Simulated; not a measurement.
**C4H9Br (1-bromobutane): RPA@PBE0/6-31G(d) (spherical functions)**

What is the energy change on altering one bond length of C4H9Br (1-bromobutane) at RPA@PBE0/6-31G* (spherical functions)? 

The results are computed with an electronic-structure code.

42 further runs of the same task are left out: 42 set aside as unsound or not needed. Runs told in other sessions of the task aren't counted.

### Step 1. Starting point

C4H9Br has 14 atoms, charge 0, and is taken as a singlet. As SMILES, `CCCCBr`. The shape is that of a PBE0-D4/def2-TZVP optimisation. This is one conformer, not always the lowest.

Bond lengths: C1–C2 1.518 Å, C2–C3 1.519 Å, C3–C4 1.509 Å, C4–Br5 1.953 Å, C1–H6 1.094 Å, C1–H7 1.093 Å, C1–H8 1.092 Å, C2–H9 1.094 Å, C2–H10 1.096 Å, C3–H11 1.095 Å, C3–H12 1.099 Å, C4–H13 1.089 Å, C4–H14 1.088 Å. Some angles: C1–C2–C3 112.5°, C2–C3–C4 114.6°, C3–C4–Br5 112.5°, C1–C2–H9 109.9°, C1–C2–H10 109.8°, C3–C2–H9 109.1°, C3–C2–H10 109.1°, C2–C1–H6 111.4°, C2–C1–H7 111.1°, C2–C1–H8 111.4°.

### Step 2. The energy at RPA@PBE0/6-31G(d) (spherical functions)

Contents of input.yaml:

```yaml
crystal:
  periodic: [false, false, false]
  atoms:
    - {symbol: C, position_ang: [-1.516500, 0.760050, 0.991960]}
    - {symbol: C, position_ang: [-0.650650, 0.363290, -0.190420]}
    - {symbol: C, position_ang: [0.578470, -0.424140, 0.228600]}
    - {symbol: C, position_ang: [1.459110, -0.870240, -0.912380]}
    - {symbol: Br, position_ang: [2.304120, 0.629030, -1.836590]}
    - {symbol: H, position_ang: [-1.867060, -0.118230, 1.541580]}
    - {symbol: H, position_ang: [-0.959630, 1.387090, 1.693700]}
    - {symbol: H, position_ang: [-2.395290, 1.322980, 0.670930]}
    - {symbol: H, position_ang: [-0.334750, 1.256960, -0.736500]}
    - {symbol: H, position_ang: [-1.237300, -0.236170, -0.896350]}
    - {symbol: H, position_ang: [1.172270, 0.156930, 0.941720]}
    - {symbol: H, position_ang: [0.263390, -1.333560, 0.758370]}
    - {symbol: H, position_ang: [0.898830, -1.401790, -1.680720]}
    - {symbol: H, position_ang: [2.285010, -1.492170, -0.573910]}
basis:
  gaussian:
    orbitals: 6-31G_st_-spherical.json
accuracy: high
hamiltonian:
  xc: {name: PBE0}
correlation:
  method: rpa
  frozen_orbitals: {Br: 9, C: 1, H: 0}
```

The basis set 6-31G* is read from a file made from the Basis Set Exchange's data (not shown).

On the command line:

```console
$ dft run input.yaml --threads 1 --pin off --max-ram 3480MiB --events-out events.jsonl --progress --plain --runs-dir runs
```

Standard output:

```text
Warning: RAYON_NUM_THREADS=1 ignored (pool sized by the plan → 1); use --threads N
Functional definition: PBE0
  name "PBE0"
  parameter a = 0.25
  parameter kappa = 0.804
  parameter beta = 0.06672455060314922
  exchange = (1 - a)*pbe_x(kappa = kappa, mu = beta*pi^2/3) + a*exact_x
  correlation = pbe_c(beta = beta)
2548 factors; integrals over basis functions are off by at most 1.3e-8 eV
mean field evaluation 1: about -74314.0335 eV, gradient 4.7e1 eV
mean field evaluation 2: about -74314.4108 eV, gradient 4.7e1 eV
mean field evaluation 4: about -74319.7770 eV, gradient 4.6e0 eV
mean field evaluation 8: about -74319.8363 eV, gradient 4.4e-1 eV
mean field evaluation 16: about -74319.8368 eV, gradient 8.7e-5 eV
mean field -74319.83682808 eV, -2731.2036276373 hartree, gradient 2.0e-8 eV, S^2 0.000000; 0 other end points of the search recorded, 0 dependent functions left out
13 core orbitals not correlated: weight in the atoms' cores, before any rotation towards them, 1.000 or more for the frozen orbitals, at most 0.000 for the correlated occupied ones
reference -74254.43852133 eV, -2728.8002841926 hartree; 21, 21 occupied and 72, 72 virtual orbitals, 2548 factors
Total energy: -74284.49343629 eV, -2729.9047819457 hartree
```

Wall time 17 s (1 thread of Intel Xeon 6975P-C (Granite Rapids), shared host); peak memory 0.51 GiB.

### Step 3. The distorted shape at the same level

Contents of job.yaml:

```yaml
crystal:
  periodic: [false, false, false]
  atoms:
    - {symbol: C, position_ang: [-1.077132, 0.478603, 1.152465]}
    - {symbol: C, position_ang: [-0.211282, 0.081843, -0.029915]}
    - {symbol: C, position_ang: [1.017838, -0.705587, 0.389105]}
    - {symbol: C, position_ang: [1.898478, -1.151687, -0.751875]}
    - {symbol: Br, position_ang: [2.743488, 0.347583, -1.676085]}
    - {symbol: H, position_ang: [-1.427692, -0.399677, 1.702085]}
    - {symbol: H, position_ang: [-0.520262, 1.105643, 1.854205]}
    - {symbol: H, position_ang: [-2.395290, 1.322980, 0.670930]}
    - {symbol: H, position_ang: [0.104618, 0.975513, -0.575995]}
    - {symbol: H, position_ang: [-0.797932, -0.517617, -0.735845]}
    - {symbol: H, position_ang: [1.611638, -0.124517, 1.102225]}
    - {symbol: H, position_ang: [0.702758, -1.615007, 0.918875]}
    - {symbol: H, position_ang: [1.338198, -1.683237, -1.520215]}
    - {symbol: H, position_ang: [2.724378, -1.773617, -0.413405]}
basis:
  gaussian:
    orbitals: 6-31G_st_-spherical.json
magnetization:
  spin_polarized: false
  initial_magnetization: 0
hamiltonian:
  xc: {name: PBE0}
correlation:
  method: rpa
  frozen_orbitals: {Br: 9, C: 1, H: 0}
accuracy: high
```

The basis set 6-31G* is read from a file made from the Basis Set Exchange's data (not shown).

On the command line:

```console
$ dft run job.yaml --threads 1 --pin off --max-ram 3480MiB --events-out events.jsonl --progress --plain --runs-dir runs
```

Standard output:

```text
Warning: RAYON_NUM_THREADS=1 ignored (pool sized by the plan → 1); use --threads N
[... 7 set-up lines as earlier in the session ...]
2554 factors; integrals over basis functions are off by at most 1.0e-8 eV
mean field evaluation 1: about -74311.6441 eV, gradient 4.7e1 eV
mean field evaluation 2: about -74312.0016 eV, gradient 4.7e1 eV
mean field evaluation 4: about -74317.7288 eV, gradient 4.2e0 eV
mean field evaluation 8: about -74317.7852 eV, gradient 5.3e-1 eV
mean field evaluation 16: about -74317.7858 eV, gradient 9.0e-5 eV
mean field -74317.78577490 eV, -2731.1282528230 hartree, gradient 2.3e-8 eV, S^2 0.000000; 0 other end points of the search recorded, 0 dependent functions left out
13 core orbitals not correlated: weight in the atoms' cores, before any rotation towards them, 1.000 or more for the frozen orbitals, at most 0.000 for the correlated occupied ones
reference -74252.10506194 eV, -2728.7145311418 hartree; 21, 21 occupied and 72, 72 virtual orbitals, 2554 factors
Total energy: -74282.51049531 eV, -2729.8319102088 hartree
```

Wall time 17 s (1 thread of Intel Xeon 6975P-C (Granite Rapids), shared host); peak memory 0.51 GiB.

### Step 4. Outcome

At RPA@PBE0/6-31G* (spherical functions), 13 core orbitals frozen:

```
                                                         quantity           value
                                        first shape: total energy  -2729.90478 Eh
                    first shape: RPA correlation energy (valence)     -1104.5 mEh
                                    distorted shape: total energy  -2729.83191 Eh
                distorted shape: RPA correlation energy (valence)     -1117.4 mEh
energy change with the C1–H8 bond stretched from 1.092 to 1.638 Å        1.983 eV
```

What this shows: With the C1–H8 bond stretched from 1.092 to 1.638 Å the energy rises by 1.98 eV (46 kcal/mol). The first shape isn't relaxed at this level, so the change isn't measured from a minimum. 
